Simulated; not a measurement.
# SiPb2C13: random occupations of a lattice

This session takes SiPb2C13 and sets out to place the elements on a lattice in several ways and compare the relaxed cells.

All numbers below are computed with an electronic-structure code (DFT PBE, scalar-relativistic, plane waves, PAW).

### 1 The system as given

The cell holds 16 atoms (C13Pb2Si): a = 5.906 Å, b = 5.906 Å, c = 5.906 Å, α = 60.00°, β = 60.00°, γ = 60.00°.

The sites of an ideal diamond lattice, at a guessed lattice constant, take 1 Si, 13 C, 2 Pb (sublattices apart by semicolons), with a shake of 0.02 Å. Warren-Cowley parameters of the first shell (negative: unlike neighbours preferred): C-Pb +0.08, C-Si +0.39, Pb-Si -3.00. In a cell this small the draw can fall short of the order aimed at.

Coordinates:

```
C Si Pb
1.0
    -4.17609    4.17609    0.00000
    -4.17609    0.00000    4.17609
     0.00000    4.17609    4.17609
C Si Pb
13 1 2
Direct
  0.99653 0.99621 0.00193
  0.50577 0.99775 0.00147
  0.00073 0.50066 0.99867
  0.50357 0.50078 0.99024
  0.49945 0.99814 0.49771
  0.49798 0.49914 0.50553
  0.86610 0.88132 0.38102
  0.37351 0.87648 0.37356
  0.87728 0.87034 0.87397
  0.37226 0.37608 0.37117
  0.37502 0.87133 0.87503
  0.86974 0.37175 0.88059
  0.37859 0.37393 0.87230
  0.87484 0.37157 0.37960
  0.99907 0.99716 0.50503
  0.00334 0.49741 0.49980
```

### 2 Relaxing on a coarse mesh

A cheap relaxation: coarse mesh, no symmetry, loose thresholds.

Input file input.yaml:

```yaml
crystal:
  lattice:
    - [-4.17608996, 4.17608996, 0.0]
    - [-4.17608996, 0.0, 4.17608996]
    - [0.0, 4.17608996, 4.17608996]
  atoms:
    - { symbol: C, position: [0.996528965, 0.9962085786, 0.0019335826] }
    - { symbol: C, position: [0.5057707106, 0.9977482242, 0.0014720301] }
    - { symbol: C, position: [0.0007346458, 0.5006623248, 0.9986734937] }
    - { symbol: C, position: [0.5035711141, 0.5007762201, 0.9902417868] }
    - { symbol: C, position: [0.4994481731, 0.9981372394, 0.4977096884] }
    - { symbol: C, position: [0.4979797321, 0.4991445823, 0.5055286526] }
    - { symbol: C, position: [0.8661014288, 0.8813242891, 0.3810159959] }
    - { symbol: C, position: [0.3735128227, 0.8764811803, 0.3735606656] }
    - { symbol: C, position: [0.877284533, 0.8703448146, 0.873968865] }
    - { symbol: C, position: [0.3722582885, 0.3760826804, 0.371171853] }
    - { symbol: C, position: [0.3750187955, 0.8713308152, 0.875029452] }
    - { symbol: C, position: [0.8697383109, 0.3717496869, 0.8805911002] }
    - { symbol: C, position: [0.3785895475, 0.3739259558, 0.8722957058] }
    - { symbol: Si, position: [0.8748418687, 0.3715684981, 0.3795979222] }
    - { symbol: Pb, position: [0.9990701418, 0.9971639751, 0.5050273828] }
    - { symbol: Pb, position: [0.0033428314, 0.4974125092, 0.4997987732] }
  symmetry: { detect: false }
basis:
  ecutwfc: 420
kpoints:
  mp_grid: { grid: [3, 3, 3], shift: [0.0, 0.0, 0.0] }
hamiltonian:
  xc: pbe
scf:
  occupations: { method: gaussian, width: 0.1 }
  lower_state_search: "off"
output:
  forces: true
  stress: true
  eigenvalues: true
relax:
  adjacent_minimum: "off"
  f_tol: 0.04
  max_steps: 50
  cell: { stress_tol: 0.3 }
```

Launch:

```
dft run input.yaml --threads 4 --pin off --max-ram 9216MiB --backend cpu --events-out ev --progress --plain --runs-dir out
```

Standard output:

```text
Warning: RAYON_NUM_THREADS=4 ignored (pool sized by the plan → 4); use --threads N
Engine: dft, x86_64-unknown-linux-gnu
Pseudopotentials: kind: paw
Pseudopotential: C, paw, valence charge 4, recommended cutoff 420 eV (normal), C.paw
Pseudopotential: Si, paw, valence charge 4, recommended cutoff 420 eV (normal), Si.paw
Pseudopotential: Pb, paw, valence charge 14, recommended cutoff 420 eV (normal), Pb.paw
Functional definition: PBE
  parameter kappa = 0.804
  parameter beta = 0.06672455060314922
  exchange = pbe_x(kappa = kappa, mu = beta*pi^2/3)
  correlation = pbe_c(beta = beta)
Crystal: 16 atoms, lattice volume = 145.660 Å³
Basis set: ecut = 420 eV, 2741 PW (Γ), exchange–correlation on 80×80×80 points (8 copies of the dense FFT grid, shifted against one another)
Bands: 58, of which v1, the nominal top of the filled ones, is band 42 counted from 1 (41 counted from 0)
Symmetry: 1 space group operations
k-points: 14 of 27 (time reversal used)
Non-local potential: C, projectors of the file, l = 0: 2, l = 1: 2, l = 2: 1
Non-local potential: Si, projectors of the file, l = 0: 2, l = 1: 2, l = 2: 2
Non-local potential: Pb, projectors of the file, l = 0: 2, l = 1: 2, l = 2: 2, l = 3: 2
PAW form: soft (Blöchl's): semilocal exchange-correlation on the pseudo side does not see the compensation charge
PAW one-centre angular grid: C, 110 points (default); XC on 64 Gauss nodes
PAW one-centre angular grid: Si, 110 points (default); XC on 64 Gauss nodes
PAW one-centre angular grid: Pb, 590 points (default); XC on 64 Gauss nodes
Initial density: superposition of atomic densities (neutral atoms: chi_scale 0, normalization atom), corrected by the library's trained network
Initial wavefunctions: pseudopotential atomic-orbital guess
Functional: x = pbe(κ = 0.804, μ = 0.2195149727645171), c = pbe(β = 0.06672455060314922)
SCF iter   1: F=—  HF=-27658.562384 eV  |F-HF|=—  |Δ(HF+E_count)|=         —  Δρ=1.30e-2  dr2=4.72e-1  ethr=1.77e-3  ⟨swp⟩=15.5  Hψ=6558  notcnv=0  defer=4
preconditioner: auto → Resta (q_TF=auto, 2.489 Å⁻¹)  ε∞=4.6  [insulator: Δε(μ)=0.958 eV  Ē_g=14.933 eV  σ=0.100 eV  W_gap=0.68  n_scr=26 (ndim 8)  ℏωp=28.2 eV  f_vac=0.000  D(μ)=1.60/eV (n_scr^D=8)  ε∞_Penn≈4.6]
SCF iter   2: F=—  HF=-27658.455417 eV  |F-HF|=—  |Δ(HF+E_count)|=   1.07e-1  Δρ=6.90e-3  dr2=7.65e-2  ethr=5.62e-4  ⟨swp⟩=4.0  Hψ=1911  notcnv=0  defer=134
SCF iter   3: F=—  HF=-27658.435121 eV  |F-HF|=—  |Δ(HF+E_count)|=   2.03e-2  Δρ=2.74e-3  dr2=1.22e-2  ethr=9.11e-5  ⟨swp⟩=4.3  Hψ=1589  notcnv=0  defer=134
SCF iter   4: F=—  HF=-27658.431749 eV  |F-HF|=—  |Δ(HF+E_count)|=   3.37e-3  Δρ=8.47e-4  dr2=1.36e-3  ethr=1.45e-5  ⟨swp⟩=3.8  Hψ=1810  notcnv=0  defer=134
SCF iter   5: F=—  HF=-27658.431528 eV  |F-HF|=—  |Δ(HF+E_count)|=   2.20e-4  Δρ=2.60e-4  dr2=8.83e-5  ethr=1.62e-6  ⟨swp⟩=3.2  Hψ=1332  notcnv=0  defer=134
SCF iter   6: F=—  HF=-27658.431533 eV  |F-HF|=—  |Δ(HF+E_count)|=   4.69e-6  Δρ=8.71e-5  dr2=1.11e-5  ethr=1.05e-7  ⟨swp⟩=3.4  Hψ=1760  notcnv=0  defer=134
SCF iter   7: F=—  HF=-27658.431537 eV  |F-HF|=—  |Δ(HF+E_count)|=   3.88e-6  Δρ=3.64e-5  dr2=2.34e-6  ethr=1.32e-8  ⟨swp⟩=3.7  Hψ=1653  notcnv=0  defer=134
SCF iter   8: F=—  HF=-27658.431537 eV  |F-HF|=—  |Δ(HF+E_count)|=   8.67e-8  Δρ=1.11e-5  dr2=1.91e-7  ethr=2.79e-9  ⟨swp⟩=2.9  Hψ=1322  notcnv=0  defer=134
SCF iter   9: F=-27658.431537 eV  HF=-27658.431537 eV  |F-HF|=7.19e-9  |Δ(HF+E_count)|=   4.74e-8  Δρ=3.82e-6  dr2=1.93e-8  ethr=1.19e-10  ⟨swp⟩=23.9  Hψ=6381  notcnv=0
SCF 1 converged in 9 iterations: F = -27658.431537 eV  dr2 = 1.93e-8
relax step   1: F+E_penalty+E_count = -27658.43153693 eV  Δ(F+E_penalty+E_count) = +0.000e0 eV  max|allowed force component| = 3.196e1 eV/Å  Δτ_max = 0.0000 Å  P = +54.596 GPa  Ω = 145.660 Å³  (9 SCF iters, dr2 threshold 1.00e-7 eV, accepted)
[... from here on, the SCF cycles and remarks between the steps are left out, and one step in 5 is shown ...]
relax step   2: F+E_penalty+E_count = -27672.12013455 eV  Δ(F+E_penalty+E_count) = -1.369e1 eV  max|allowed force component| = 1.141e1 eV/Å  Δτ_max = 0.1986 Å  P = +18.209 GPa  Ω = 151.250 Å³  energy of the carried Pulay correction = -1.549e-2 eV  (8 SCF iters, dr2 threshold 1.60e-6 eV, accepted)
relax step   5: F+E_penalty+E_count = -27682.49481318 eV  Δ(F+E_penalty+E_count) = -2.205e0 eV  max|allowed force component| = 1.966e0 eV/Å  Δτ_max = 0.1819 Å  P = +4.604 GPa  Ω = 153.309 Å³  energy of the carried Pulay correction = -2.106e-2 eV  (8 SCF iters, dr2 threshold 1.60e-6 eV, accepted)
relax step  10: F+E_penalty+E_count = -27690.39112955 eV  Δ(F+E_penalty+E_count) = -1.808e0 eV  max|allowed force component| = 3.252e0 eV/Å  Δτ_max = 0.2000 Å  P = -0.008 GPa  Ω = 155.391 Å³  energy of the carried Pulay correction = -2.660e-2 eV  (8 SCF iters, dr2 threshold 1.60e-6 eV, accepted)
relax step  15: F+E_penalty+E_count = -27694.70005344 eV  Δ(F+E_penalty+E_count) = -8.465e-1 eV  max|allowed force component| = 1.277e0 eV/Å  Δτ_max = 0.1954 Å  P = -0.951 GPa  Ω = 152.671 Å³  energy of the carried Pulay correction = -1.934e-2 eV  (6 SCF iters, dr2 threshold 1.60e-6 eV, accepted)
relax step  20: F+E_penalty+E_count = -27695.47771016 eV  Δ(F+E_penalty+E_count) = -5.489e-2 eV  max|allowed force component| = 2.183e-1 eV/Å  Δτ_max = 0.0341 Å  P = -0.025 GPa  Ω = 151.193 Å³  energy of the carried Pulay correction = -1.534e-2 eV  (6 SCF iters, dr2 threshold 1.60e-6 eV, accepted)
relax step  25: F+E_penalty+E_count = -27696.93422943 eV  Δ(F+E_penalty+E_count) = -1.448e0 eV  max|allowed force component| = 2.023e-1 eV/Å  Δτ_max = 0.0000 Å  P = +6.724 GPa  Ω = 151.433 Å³  stress off target by 1.87e1 GPa  SCF on the basis re-selected at this cell (its energy is not comparable with the rows above)  (7 SCF iters)
relax step  30: F+E_penalty+E_count = -27699.23623809 eV  Δ(F+E_penalty+E_count) = -6.485e-1 eV  max|allowed force component| = 1.214e0 eV/Å  Δτ_max = 0.1074 Å  P = +0.554 GPa  Ω = 172.060 Å³  energy of the carried Pulay correction = -9.459e-2 eV  (8 SCF iters, dr2 threshold 1.60e-6 eV, accepted)
relax step  35: F+E_penalty+E_count = -27701.10536686 eV  Δ(F+E_penalty+E_count) = -2.097e-1 eV  max|allowed force component| = 4.657e-1 eV/Å  Δτ_max = 0.1545 Å  P = -0.268 GPa  Ω = 179.035 Å³  energy of the carried Pulay correction = -1.391e-1 eV  (7 SCF iters, dr2 threshold 1.60e-6 eV, accepted)
relax step  40: F+E_penalty+E_count = -27701.36757755 eV  Δ(F+E_penalty+E_count) = -2.248e-3 eV  max|allowed force component| = 1.102e-1 eV/Å  Δτ_max = 0.0213 Å  P = -0.104 GPa  Ω = 178.614 Å³  energy of the carried Pulay correction = -1.365e-1 eV  (6 SCF iters, dr2 threshold 7.68e-7 eV, accepted)
relax step  45: F+E_penalty+E_count = -27702.17817062 eV  Δ(F+E_penalty+E_count) = -9.852e-2 eV  max|allowed force component| = 1.368e-1 eV/Å  Δτ_max = 0.0238 Å  P = +1.091 GPa  Ω = 184.266 Å³  energy of the carried Pulay correction = -1.517e-2 eV  (7 SCF iters, dr2 threshold 1.60e-6 eV, accepted)
relax step  50: F+E_penalty+E_count = -27702.25754120 eV  Δ(F+E_penalty+E_count) = +2.828e-4 eV  max|allowed force component| = 4.482e-2 eV/Å  Δτ_max = 0.0170 Å  P = -0.113 GPa  Ω = 193.545 Å³  energy of the carried Pulay correction = -4.754e-2 eV  (8 SCF iters, accepted)
Step failed. What follows is not a result of the run: it is the report of the last solve that finished, which converged after 8 SCF iterations.
Free energy (F): -27702.257541 eV
Harris-Foulkes:  -27702.257541 eV  (|F-HF|=1.84e-9)
Internal energy: -27702.241945 eV  (E = F + TS)
E sigma→0 (E₀):  -27702.249743 eV
Entropy (-TS):   -0.015596 eV (-0.975 meV/atom)
Fermi energy:    8.428060 eV
--- Per-component energies (eV) ---
  E_band       = -162.137056
  E_kinetic    = 1794.034227
  E_local      = -4451.809220  (includes V_loc(G=0)·N_el)
  E_nonlocal   = 1076.080977
  E_hartree    = 1632.329555
  E_xc         = -1118.512665
  E_vxc        = -1082.087195  (∫ρ·V_xc dr)
  E_paw        = -22616.213356  (= ΣΔE_a)
  E_vpaw       = -763.014675  (= ΣTr[D̂ρ^β])
  E_aug_tail   = 0.000280  (compensation charges beyond the density's cutoff)
  E_ewald      = -4018.151743
  E_smearing   = -0.015596  (= −TS)
  E_closure    = 0.000000  (closes the sum)
  Σ components = -27702.257541   (vs F -27702.257541, Δ=0.00e0)
--- Forces (eV/Å), atoms counted from 1 ---
  atom   1  C     -0.02579036    -0.02558561    -0.02223073
  atom   2  C      0.00753332    -0.00260554     0.00329924
  atom   3  C      0.00917745    -0.00820943     0.03260921
  atom   4  C      0.01024096     0.01743383     0.00961239
  atom   5  C      0.00107409    -0.04481989    -0.01553198
  atom   6  C      0.00857841    -0.00420121    -0.00925979
  atom   7  C      0.01182943     0.02905707     0.03266321
  atom   8  C     -0.02604267     0.01994755     0.02218002
  atom   9  C      0.02234449    -0.00422732    -0.00302039
  atom  10  C      0.00423985     0.01093499    -0.01655347
  atom  11  C     -0.00651309    -0.00106268     0.00837379
  atom  12  C      0.01891999     0.00601852    -0.00688556
  atom  13  C      0.00977697    -0.01286067    -0.00511014
  atom  14  Si    -0.01819531     0.02663991    -0.02044439
  atom  15  Pb    -0.00379711    -0.01487349     0.01350194
  atom  16  Pb    -0.02340290     0.00840934    -0.02317693
  max |Σ_I F_I| component: 2.65e-5 eV/Å
--- Stress (GPa, compression-positive) ---
       -0.752200      -0.015855       0.109250
       -0.015854      -0.771408      -0.032818
        0.109248      -0.032818      -0.663317
  P = ⅓ Tr σ = -0.7290 GPa (-7.290 kbar)
--- Band table (eV; the first three rows and the last of 14) ---
[... 4 lines left out ...]
End of that report.
Error: variable-cell relaxation did not converge after 50 `relax_step` rows, as none of its last 2 fresh-basis SCF(s) at a relaxed cell met both thresholds with a finite energy. The last misses `relax.f_tol` and `relax.cell.stress_tol`: largest allowed force component 4.11e-2 eV/Å (`relax.f_tol` 4.00e-2 eV/Å), stress off the target on the free part of the cell 6.72e0 GPa (`relax.cell.stress_tol` 3.00e-1 GPa), F+E_penalty+E_count -27701.99215966 eV. The closest is row 43, whose structure comes with this error. Larger ratio of force or stress to its threshold at each such SCF whose figures are numbers: 62.279, 22.391. The dense FFT grid had 40×40×40 points at the cell where the steps before the first such SCF started and, at each such SCF in turn, 50×36×36, 60×36×36, so 2 of them had another grid than the one listed just before. After the last such SCF `relax.max_steps` ran out. If the threshold ratios fall while the rows' cell is stable, continue in a new run from this error's structure with a larger `relax.max_steps`. Ratios that fall only as the cell collapses won't converge, and for ratios that don't fall see `relax.cell`. Where this run's directory can be resumed (`checkpoint.write`), a resume goes on for up to `relax.max_steps` more
  cell:  # Å, volume = 178.7472 Å³
    - [-6.035920853877503, 6.11000568885941, -2.3648070307926936]
    - [-3.570510495339713, 0.10060332774509573, 3.484687445127282]
    - [-0.10646762885066607, 3.6387310292160495, 3.4788231440217117]
  atoms:
    - { symbol: C, position: [0.8147108166838342, 1.0763751833899335, 0.08274298608631481] }
    - { symbol: C, position: [0.483715029730371, 1.0223451223910902, -0.05317837500220046] }
    - { symbol: C, position: [-0.16950723560375353, 0.5638836983457753, 1.0762192308924843] }
    - { symbol: C, position: [0.4869303996521058, 0.5266645314826243, 0.9449428341679136] }
    - { symbol: C, position: [0.5296472875916196, 1.008470767774843, 0.43225605032397796] }
    - { symbol: C, position: [0.47898753569955804, 0.533498679740608, 0.4371681970415355] }
    - { symbol: C, position: [0.7093672733568167, 1.0150061066534584, 0.37460564295471854] }
    - { symbol: C, position: [0.48647168990781187, 0.8592563181671057, 0.27247124135426815] }
    - { symbol: C, position: [0.8402988263581631, 0.8954721175402517, 0.9155860660475034] }
    - { symbol: C, position: [0.47893006031298757, 0.36676640888915985, 0.2757183928739949] }
    - { symbol: C, position: [0.4811500184676169, 0.8557697798478322, 0.7886027379877276] }
    - { symbol: C, position: [0.8689282104023077, 0.3735935420985893, 0.9262309047751124] }
    - { symbol: C, position: [0.5208890959964441, 0.3493518069138404, 0.7564665555533597] }
    - { symbol: Si, position: [0.7560185318437789, 0.23181495710035233, 0.5425750915430474] }
    - { symbol: Pb, position: [1.154720192997672, 0.8005611859250636, 0.7612108468421217] }
    - { symbol: Pb, position: [0.0725341761026636, 0.501231367839477, 0.4739985464581197] }
```

Run time: 2 min. Hardware: 4 threads of Intel Xeon 6975P-C (Granite Rapids), shared host; peak memory 0.64 GiB.

The steps of the relaxation, one in 2:

```tsv
step	energy from step 1 (eV/cell)	largest force component (eV/Å)	pressure (GPa)	volume (Å³)
1	0.0000	31.9586	54.60	145.66
3	-19.0110	5.1757	3.76	152.75
5	-24.0633	1.9655	4.60	153.31
7	-26.7517	1.8158	2.27	157.47
9	-30.1515	2.8816	1.63	156.38
11	-33.0678	3.1000	3.93	151.88
13	-34.4914	1.7218	0.10	152.93
15	-36.2685	1.2768	-0.95	152.67
17	-36.8934	1.2989	-1.38	152.24
19	-36.9913	0.6960	0.28	151.36
21	-37.0513	0.1460	-0.11	151.43
23	-37.0545	0.0487	-0.01	151.40
25	-38.5027	0.2023	6.72	151.43
27	-39.3226	0.5239	2.29	160.27
29	-40.1562	1.2850	1.22	168.36
31	-41.3070	1.2261	-0.49	175.20
33	-42.2185	2.4299	-0.76	179.74
35	-42.6738	0.4657	-0.27	179.03
37	-42.8856	0.4512	0.12	178.43
39	-42.9338	0.1108	-0.08	178.67
41x	-42.9359	0.1357	-0.08	178.60
43	-43.5606	0.0411	2.32	178.75
45	-43.7466	0.1368	1.09	184.27
47	-43.8282	0.0935	0.12	192.25
49	-43.8263	0.0531	0.04	193.29
50	-43.8260	0.0448	-0.11	193.54
```

Step 1 is the start. Steps 25, 43 repeat the geometry before on a plane-wave basis chosen anew for that cell, so the energy can jump there without any move; the table keeps such jumps. 2 steps were tried and not accepted (marked x). After 50 steps the program gave up without meeting its thresholds.

| input's cell | before | last step | change |
| --- | --- | --- | --- |
| a (Å) | 5.906 | 9.660 | +63.6 % |
| b (Å) | 5.906 | 4.983 | -15.6 % |
| c (Å) | 5.906 | 5.014 | -15.1 % |
| α (°) | 60.00 | 59.00 | -1.00° |
| β (°) | 60.00 | 70.93 | +10.93° |
| γ (°) | 60.00 | 73.55 | +13.55° |
| volume (Å³/atom) | 9.10 | 12.10 | +32.9 % |

The atom that moved most is Pb15, by 2.01 Å, apart from the change of the cell.

(Part 1 of 3 ends here.)
